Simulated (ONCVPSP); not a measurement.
**Pseudopotential generation for zinc: ONCV, PBEsol**

Do these settings give a usable potential? It is generated, then checked for transferability, scattering, ghosts and hardness.

Program: ONCVPSP 4.0.1. Reference atom: PBEsol, scalar-relativistic, spherical and spin-unpolarised. All values are calculated.

## 1. The atom and the settings

The settings as typed:

* element: zinc (Zn, Z = 30)
* type: optimised norm-conserving Vanderbilt (ONCV)
* frozen core: [Ne]
* valence charge: 20
* reference configuration: 3s2 3p6 3d10 4s1 4p1
* partial waves: 3s+4s: rc 1.15 bohr, ncon 4, nbas 7, qcut 5.5 1/bohr, 2 projectors; 3p+4p: rc 1.45 bohr, ncon 3, nbas 6, qcut 6.9 1/bohr, 3 projectors, debl 1.4 Ha; 3d: rc 1.40 bohr, ncon 4, nbas 9, qcut 7.5 1/bohr, 2 projectors, debl 3.6 Ha
* local potential: polynomial inside 0.95 bohr (lpopt 3, dvloc0 2 Ha)
* core correction: Teter function, fcfact 5.5, rcfact 1.3

The outer shells as boxes (Hund's rule for the drawing; the calculation is spin-unpolarised):

```
[Ne] core
3s [↑↓]
3p [↑↓][↑↓][↑↓]
3d [↑↓][↑↓][↑↓][↑↓][↑↓]
4s [↑ ]
4p [↑ ][  ][  ]
```

## 2. The generation run

Contents of Zn.dat:

```
# ATOM AND REFERENCE CONFIGURATION
# atsym  z   nc   nv     iexc    psfile
  Zn 30.00    3    5  -116133      upf
#
#   n    l    f
    1    0    2.00
    2    0    2.00
    2    1    6.00
    3    0    2.00
    3    1    6.00
    3    2   10.00
    4    0    1.00
    4    1    1.00
#
# PSEUDOPOTENTIAL AND OPTIMIZATION
# lmax
    2
#
#   l,   rc,      ep,       ncon, nbas, qcut
    0    1.15    0.00    4    7    5.50
    1    1.45    0.00    3    6    6.90
    2    1.40    0.00    4    9    7.50
#
# LOCAL POTENTIAL
# lloc, lpopt,  rc(5),   dvloc0
    4    3    0.95    2.00
#
# VANDERBILT-KLEINMAN-BYLANDER PROJECTORs
# l, nproj, debl
    0    2    1.70
    1    3    1.40
    2    2    3.60
#
# MODEL CORE CHARGE
# icmod, fcfact, rcfact
    3    5.50    1.30
#
# LOG DERIVATIVE ANALYSIS
# epsh1, epsh2, depsh
   -6.00    5.00    0.04
#
# OUTPUT GRID
# rlmax, drl
    6.00    0.01
#
# TEST CONFIGURATIONS
# ncnf
    4
# nvcnf
#   n    l    f
    5
    3    0    2.00
    3    1    6.00
    3    2   10.00
    4    0    2.00
    4    1    0.00
#
    5
    3    0    2.00
    3    1    6.00
    3    2   10.00
    4    0    1.00
    4    1    0.00
#
    5
    3    0    2.00
    3    1    6.00
    3    2   10.00
    4    0    0.00
    4    1    0.00
#
    5
    3    0    2.00
    3    1    5.00
    3    2   10.00
    4    0    2.00
    4    1    0.00
#
```

The run is started by

```sh
$ oncvpsp.x < Zn.dat > Zn.out
```

What the program wrote to Zn.out (without the consistency checks and plot data):

```text
ONCVPSP  (Optimized Norm-Conservinng Vanderbilt PSeudopotential)
scalar-relativistic version 4.0.1

#   n    l    f        energy (Ha)
    1    0    2.00    -3.4983443E+02
    2    0    2.00    -4.2607015E+01
    2    1    6.00    -3.6954767E+01
    3    0    2.00    -4.8200176E+00
    3    1    6.00    -3.1420205E+00
    3    2   10.00    -4.5426704E-01
    4    0    1.00    -2.7236440E-01
    4    1    1.00    -7.6953471E-02

Reference configufation results
  iterations    35
  all-electron total energy (Ha)   -1.79441244D+03

Begin loop to  construct optimized pseudo wave functions
and semi-local pseudopoentials for all angular momenta

Calculating optimized projector #   1

 for l=   0

    Fraction of norm inside rc  0.948767
    Optimizing pswf for qcut=   5.49 a_B^-1,  ecut=  15.04 Ha
    Residual kinetic energy error=  3.48D-03 Ha

    Energy error per electron        Cutoff
         Ha          eV             Ha
         0.01000     0.27211       13.16
         0.00100     0.02721       23.19
         0.00010     0.00272       75.37
         0.00001     0.00027      100.72

Calculating optimized projector #   2

 for l=   0

    Fraction of norm inside rc  0.040287
    Optimizing pswf for qcut=   5.49 a_B^-1,  ecut=  15.04 Ha
    Residual kinetic energy error=  1.12D-03 Ha

    Energy error per electron        Cutoff
         Ha          eV             Ha
         0.01000     0.27211       10.21
         0.00100     0.02721       16.69
         0.00010     0.00272       90.95
         0.00001     0.00027      124.24

   Wellstate for l =  1  n =  5
     eigenvalue =   1.3230
     asymptotic potential =   1.8230
     half-point radius =  3.4840

Calculating optimized projector #   1

 for l=   1

    Fraction of norm inside rc  0.978965
    Optimizing pswf for qcut=   6.90 a_B^-1,  ecut=  23.83 Ha
    Residual kinetic energy error=  2.59D-03 Ha

    Energy error per electron        Cutoff
         Ha          eV             Ha
         0.01000     0.27211       21.08
         0.00100     0.02721       38.41
         0.00010     0.00272       82.77

Calculating optimized projector #   2

 for l=   1

    Fraction of norm inside rc  0.028727
    Optimizing pswf for qcut=   6.90 a_B^-1,  ecut=  23.83 Ha
    Residual kinetic energy error=  5.76D-04 Ha

    Energy error per electron        Cutoff
         Ha          eV             Ha
         0.01000     0.27211       16.41
         0.00100     0.02721       22.46
         0.00010     0.00272       39.88
         0.00001     0.00027       71.92

Calculating optimized projector #   3

 for l=   1

    Fraction of norm inside rc  0.101645
    Optimizing pswf for qcut=   6.90 a_B^-1,  ecut=  23.83 Ha
    Residual kinetic energy error=  3.37D-03 Ha

    Energy error per electron        Cutoff
         Ha          eV             Ha
         0.01000     0.27211       21.07
         0.00100     0.02721       27.10
         0.00010     0.00272       64.88
         0.00001     0.00027      109.89

   Wellstate for l =  2  n =  5
     eigenvalue =   3.1457
     asymptotic potential =   3.6457
     half-point radius =  2.7327

Calculating optimized projector #   1

 for l=   2

    Fraction of norm inside rc  0.854720
    Optimizing pswf for qcut=   7.51 a_B^-1,  ecut=  28.23 Ha
    Residual kinetic energy error=  2.83D-02 Ha

    Energy error per electron        Cutoff
         Ha          eV             Ha
         0.01000     0.27211       50.54
         0.00100     0.02721      151.67
         0.00010     0.00272      192.72
         0.00001     0.00027      290.00

Calculating optimized projector #   2

 for l=   2

    Fraction of norm inside rc  0.137222
    Optimizing pswf for qcut=   7.51 a_B^-1,  ecut=  28.23 Ha
    Residual kinetic energy error=  7.77D-02 Ha

    Energy error per electron        Cutoff
         Ha          eV             Ha
         0.01000     0.27211       57.89
         0.00100     0.02721      183.37
         0.00010     0.00272      206.62
         0.00001     0.00027      260.10

Construct Vanderbilt / Kleinmman-Bylander projectors

B matrix Hermiticity error, ll=   0
   1   2    5.8378E-04

  Orthonormal projector coefficients  4.7609E+00 -5.1478E-01

B matrix Hermiticity error, ll=   1
   1   2    2.1633E-04
   1   3   -5.3967E-04
   2   3    3.4292E-05

  Orthonormal projector coefficients -3.5071E+01 -2.9645E+00 -2.0024E+00

B matrix Hermiticity error, ll=   2
   1   2   -4.0614E-04

  Orthonormal projector coefficients -1.2399E+01 -5.4566E+00

Model core correction analysis
  based on d2Exc/dn_idn_j

d2excae - all-electron derivatives

   -4.318243D-02   -4.031921D-02   -3.016460D-02   -1.970689D-03
   -6.930159D-04
   -4.031935D-02   -3.893094D-02   -2.978504D-02   -2.384191D-03
   -7.990344D-04
   -3.016491D-02   -2.978523D-02   -2.778607D-02   -6.944150D-03
   -2.663347D-03
   -1.970583D-03   -2.383959D-03   -6.942375D-03   -3.628009D-02
   -2.633779D-02
   -6.930131D-04   -7.990047D-04   -2.662451D-03   -2.632791D-02
   -3.270859D-02

d2excps - pseudofunction derivatives with no core correction

   -6.638710D-02   -4.111784D-02   -2.565110D-02   -3.677021D-03
   -9.797490D-04
   -4.111936D-02   -3.806629D-02   -2.948292D-02   -2.472706D-03
   -8.562700D-04
   -2.565088D-02   -2.948303D-02   -2.804185D-02   -6.543900D-03
   -2.581470D-03
   -3.678783D-03   -2.472488D-03   -6.542129D-03   -3.630731D-02
   -2.632865D-02
   -9.798253D-04   -8.562436D-04   -2.580572D-03   -2.631876D-02
   -3.270661D-02

rms 2nd derivative error    4.849039E-03

rmatch, rhocmatch    0.3723   46.5931

Teter function model core charge with specified parameters

d2excps - pseudofunction derivatives with core correction

   -4.773075D-02   -3.702348D-02   -2.479937D-02   -2.467995D-03
   -8.390764D-04
   -3.702374D-02   -3.666105D-02   -2.911347D-02   -2.224519D-03
   -8.101541D-04
   -2.479958D-02   -2.911357D-02   -2.792956D-02   -6.495323D-03
   -2.569748D-03
   -2.467924D-03   -2.224290D-03   -6.493550D-03   -3.622822D-02
   -2.632003D-02
   -8.390830D-04   -8.101266D-04   -2.568850D-03   -2.631015D-02
   -3.270508D-02

rms 2nd derivative error    2.069493E-03

Pseudoatom total energy -208.410486

Diagnostic tests using Vanderbilt-Kleinman-Bylander pseudopotentials
  1 or more projectors used as specified by nproj input data

   l    rcore       rmatch      e in        delta e   norm test  slope test

   0   1.1531527   1.1881649  -4.8200176   0.0000052   1.0003225   1.0003033
   0   1.1531527   1.1881649  -0.2723644   0.0000077   1.0000470   1.0000405

   1   1.4561566   1.5003687  -3.1420205  -0.0000924   1.0000638   1.0000319
   1   1.4561566   1.5003687  -0.0769535  -0.0000001   0.9999971   1.0000366
   1   1.4561566   1.5003687   1.3230465  -0.0001790   1.0002520   1.0002520

   2   1.4048184   1.4474718  -0.4542670  -0.0000089   1.0001402   1.0001475
   2   1.4048184   1.4474718   3.1457330   0.0000846   1.0001686   1.0001686

 Testing for bound ghosts
   n   l    E NL Schr. Eq   E Basis Diag.   E Cutoff

   1   0       -4.820012       -4.820009    142.97
   2   0       -0.272357       -0.087820    142.97

   2   1       -3.142113       -3.141956    106.02
   3   1       -0.076954        0.070401    106.02

   3   2       -0.454276       -0.453056    224.82

 Testing for highly-localized positive-energy ghosts
       l    <radius>/rc     E Basis Diag.   E Cutoff

       1        0.414842       38.691542    106.02  WARNING - GHOST(+)

Test configuration 0

   n   l     f        eae           eps        diff
   1   0  2.0000 -349.83442983
   2   0  2.0000  -42.60701493
   2   1  6.0000  -36.95476703
   3   0  2.0000   -4.82001764   -4.82001243    5.21D-06
   3   1  6.0000   -3.14202053   -3.14211291   -9.24D-05
   3   2 10.0000   -0.45426704   -0.45427595   -8.91D-06
   4   0  1.0000   -0.27236440   -0.27235670    7.70D-06
   4   1  1.0000   -0.07695347   -0.07695357   -1.01D-07

    Total energies and differences
      AE_ref= -1.79441244D+03  AE_tst= -1.79441244D+03  dif=  0.00D+00
      PS_ref= -2.08410486D+02  PS_tst= -2.08410486D+02  dif= -2.10D-12
      PSP excitation error=  2.10D-12

Test configuration 1

   n   l     f        eae           eps        diff
   1   0  2.0000 -349.75222059
   2   0  2.0000  -42.52918286
   2   1  6.0000  -36.87665973
   3   0  2.0000   -4.73783554   -4.73606421    1.77D-03
   3   1  6.0000   -3.05960177   -3.05877596    8.26D-04
   3   2 10.0000   -0.37369768   -0.37290547    7.92D-04
   4   0  2.0000   -0.22043144   -0.22054335   -1.12D-04

    Total energies and differences
      AE_ref= -1.79441244D+03  AE_tst= -1.79460084D+03  dif= -1.88D-01
      PS_ref= -2.08410486D+02  PS_tst= -2.08598919D+02  dif= -1.88D-01
      PSP excitation error=  4.21D-05

Test configuration 2

   n   l     f        eae           eps        diff
   1   0  2.0000 -350.10909878
   2   0  2.0000  -42.87852933
   2   1  6.0000  -37.22663779
   3   0  2.0000   -5.09328912   -5.09344826   -1.59D-04
   3   1  6.0000   -3.41559161   -3.41605841   -4.67D-04
   3   2 10.0000   -0.72736627   -0.72791222   -5.46D-04
   4   0  1.0000   -0.51395943   -0.51380989    1.50D-04

    Total energies and differences
      AE_ref= -1.79441244D+03  AE_tst= -1.79423701D+03  dif=  1.75D-01
      PS_ref= -2.08410486D+02  PS_tst= -2.08235053D+02  dif=  1.75D-01
      PSP excitation error=  2.49D-06

Test configuration 3

   n   l     f        eae           eps        diff
   1   0  2.0000 -350.52298413
   2   0  2.0000  -43.28058947
   2   1  6.0000  -37.62968109
   3   0  2.0000   -5.50350710   -5.50734907   -3.84D-03
   3   1  6.0000   -3.82627288   -3.82906773   -2.79D-03
   3   2 10.0000   -1.13319042   -1.13600617   -2.82D-03

    Total energies and differences
      AE_ref= -1.79441244D+03  AE_tst= -1.79356270D+03  dif=  8.50D-01
      PS_ref= -2.08410486D+02  PS_tst= -2.07561037D+02  dif=  8.49D-01
      PSP excitation error=  3.01D-04

Test configuration 4

   n   l     f        eae           eps        diff
   1   0  2.0000 -350.60037125
   2   0  2.0000  -43.25327713
   2   1  6.0000  -37.61448668
   3   0  2.0000   -5.40525748   -5.42279014   -1.75D-02
   3   1  5.0000   -3.72047819   -3.71787471    2.60D-03
   3   2 10.0000   -0.99694344   -0.98591807    1.10D-02
   4   0  2.0000   -0.58861045   -0.59012214   -1.51D-03

    Total energies and differences
      AE_ref= -1.79441244D+03  AE_tst= -1.79122390D+03  dif=  3.19D+00
      PS_ref= -2.08410486D+02  PS_tst= -2.05221799D+02  dif=  3.19D+00
      PSP excitation error= -1.40D-04
```

It took 5.6 s on 1 thread, shared host.

Partial waves on a coarse radial grid (AE all-electron, PS pseudo):

```
r (bohr)    3p AE   3p PS   3d AE   3d PS
   0.072  -0.5270  0.0334  0.0585  0.0039
   0.145  -0.6333  0.1313  0.2590  0.0295
   0.217  -0.2378  0.2800  0.5033  0.0900
   0.290   0.2941  0.4663  0.7216  0.1921
   0.362   0.7424  0.6648  0.8797  0.3326
   0.435   1.0515  0.8595  0.9796  0.5101
   0.507   1.2175  1.0261  1.0276  0.7041
   0.580   1.2745  1.1541  1.0375  0.8933
   0.652   1.2543  1.2306  1.0207  1.0448
   0.725   1.1857  1.2546  0.9864  1.1465
   0.798   1.0901  1.2268  0.9417  1.1936
   0.870   0.9841  1.1553  0.8922  1.1893
   0.942   0.8758  1.0503  0.8405  1.1353
   1.015   0.7697  0.9222  0.7878  1.0328
   1.088   0.6707  0.7859  0.7362  0.8994
   1.160   0.5818  0.6561  0.6873  0.7686
   1.232   0.5020  0.5406  0.6407  0.6666
   1.305   0.4305  0.4442  0.5960  0.5994
   1.378   0.3678  0.3699  0.5541  0.5541
   1.450   0.3140  0.3140  0.5155  0.5154
   1.522   0.2675  0.2675  0.4794  0.4793
   1.595   0.2269  0.2269  0.4453  0.4453
   1.668   0.1921  0.1921  0.4137  0.4136
   1.740   0.1628  0.1628  0.3847  0.3846
   1.812   0.1378  0.1378  0.3578  0.3577
   1.885   0.1162  0.1162  0.3324  0.3324
```

Densities times 4π (e/bohr³); a dash where the program caps the true core:

```
r (bohr)  pseudo valence  true core  model core
   0.072           25.22          –       238.9
   0.217           32.95          –         134
   0.362           45.25      56.28       39.02
   0.507           55.16      3.749       4.712
   0.652           53.79     0.2357     0.09434
   0.798           40.02    0.01438    0.005329
   0.942           23.57  0.0009196   0.0001227
   1.088           10.66  5.809e-05   0.0002111
   1.232           4.454  3.921e-06    4.58e-06
   1.378           2.307  2.112e-07   1.074e-05
   1.522           1.398          0           0
   1.668          0.8974          0           0
   1.812          0.6118          0           0
```

## 3. The configuration tests of the same run

The tests as a table, with energies relative to 3s2 3p6 3d10 4s1 4p1.

| valence configuration | charge | ΔE all-electron (eV) | error AE − PS (meV) |
| --- | --- | --- | --- |
| 3s2 3p6 3d10 4s2 4p0 | 0 | -5.126 | +1.1 |
| 3s2 3p6 3d10 4s1 4p0 | +1 | 4.774 | +0.1 |
| 3s2 3p6 3d10 4s0 4p0 | +2 | 23.123 | +8.2 |
| 3s2 3p5 3d10 4s2 4p0 | +1 | 86.765 | -3.8 |

## 4. Scattering by logarithmic derivatives

Taken from the files of the generation run. The phase is arctan(r·R′/R) of the radial function R, unwrapped, with energies in Ha. A pole is an energy at which the radial function vanishes at the test radius. The pseudo phase is shifted by a multiple of π to meet the all-electron one at the reference energy. Levels narrower than the energy grid can be missing from the poles. The last column is the largest difference on the grid between −0.5 and +0.5 Ha.

| channel | radius (bohr) | reference (Ha) | poles AE | poles PS | window around the reference with phases within 0.05 rad (Ha) | largest difference near zero (rad) |
| --- | --- | --- | --- | --- | --- | --- |
| s | 1.17 | -0.27 | -4.07 | -4.07 | the whole range | 0.000 |
| p | 1.47 | -0.08 | -2.93 | -2.93 | the whole range | 0.000 |
| d | 1.42 | -0.45 | 0.06 | 0.06 | the whole range | 0.000 |

Phases (rad) along the scan:

```csv
E (Ha),d AE,d PS,s AE,s PS
-5.96,1.318,1.317,0.305,0.304
-5.40,1.301,1.301,-0.748,-0.748
-4.84,1.282,1.281,-1.309,-1.309
-4.28,1.257,1.257,-1.522,-1.522
-3.72,1.225,1.224,-1.634,-1.634
-3.16,1.180,1.180,-1.710,-1.710
-2.60,1.114,1.114,-1.770,-1.770
-2.04,0.999,0.999,-1.826,-1.826
-1.48,0.733,0.734,-1.883,-1.883
-0.92,-0.188,-0.187,-1.947,-1.947
-0.36,-1.286,-1.286,-2.025,-2.025
0.20,-1.634,-1.634,-2.126,-2.126
0.76,-1.823,-1.822,-2.266,-2.266
1.32,-2.005,-2.004,-2.469,-2.471
1.88,-2.272,-2.270,-2.769,-2.773
2.44,-2.762,-2.761,-3.165,-3.175
3.00,-3.487,-3.487,-3.568,-3.583
3.56,-4.003,-4.002,-3.880,-3.896
4.12,-4.263,-4.262,-4.091,-4.107
4.68,-4.407,-4.404,-4.234,-4.249
```

## 5. Plane-wave cutoff and ghosts

Read off the output, the cutoffs (Ha) at which the residual kinetic energy of the hardest occupied pseudo-wave falls to 1 and 0.1 mHa per electron: 152 Ha and 193 Ha.

The program's own ghost test: no bound ghost flagged; GHOST(+) flagged for p at 1052.9 eV.

Cutoff (Ha) at which the first wave of each channel reaches a given error (Ha per electron):

```
  error     s     p      d
1.0e-02  13.2  21.1   50.5
3.2e-03  15.3  23.5  132.3
1.0e-03  23.2  38.4  151.7
3.2e-04  42.1  57.1  162.0
1.0e-04  75.4  82.8  192.7
```

## 6. Results

| quantity | value |
| --- | --- |
| cutoffs for 1 and 0.1 mHa per electron, occupied waves | 152 Ha and 193 Ha |
| bound ghosts | none found |
| GHOST(+) flags | p at 1053 eV |
| largest test error (AE − PS) | +8.2 meV, for 3s2 3p6 3d10 4s0 4p0 |
| largest phase difference near zero energy, channels read | 0.000 rad |
| rms error of d²Exc/dn², without and with the model core | 4.85 and 2.07 mHa |

In words: The worst unpolarised test, 3s2 3p6 3d10 4s0 4p0, is off by 8.2 meV on 23.1 eV; by total energies transferability rates as good. By its cutoff, 152 Ha for the looser tolerance, it is very hard. At the looser tolerance the 3d wave is the slowest; 3p needs 38 Ha. The program's ghost test flags no bound state. Near zero energy the phases of the channels with partial waves agree within 0.001 rad. The program also flags highly localised states, GHOST(+) (p). These are tests on the free atom; a crystal test is still owed.
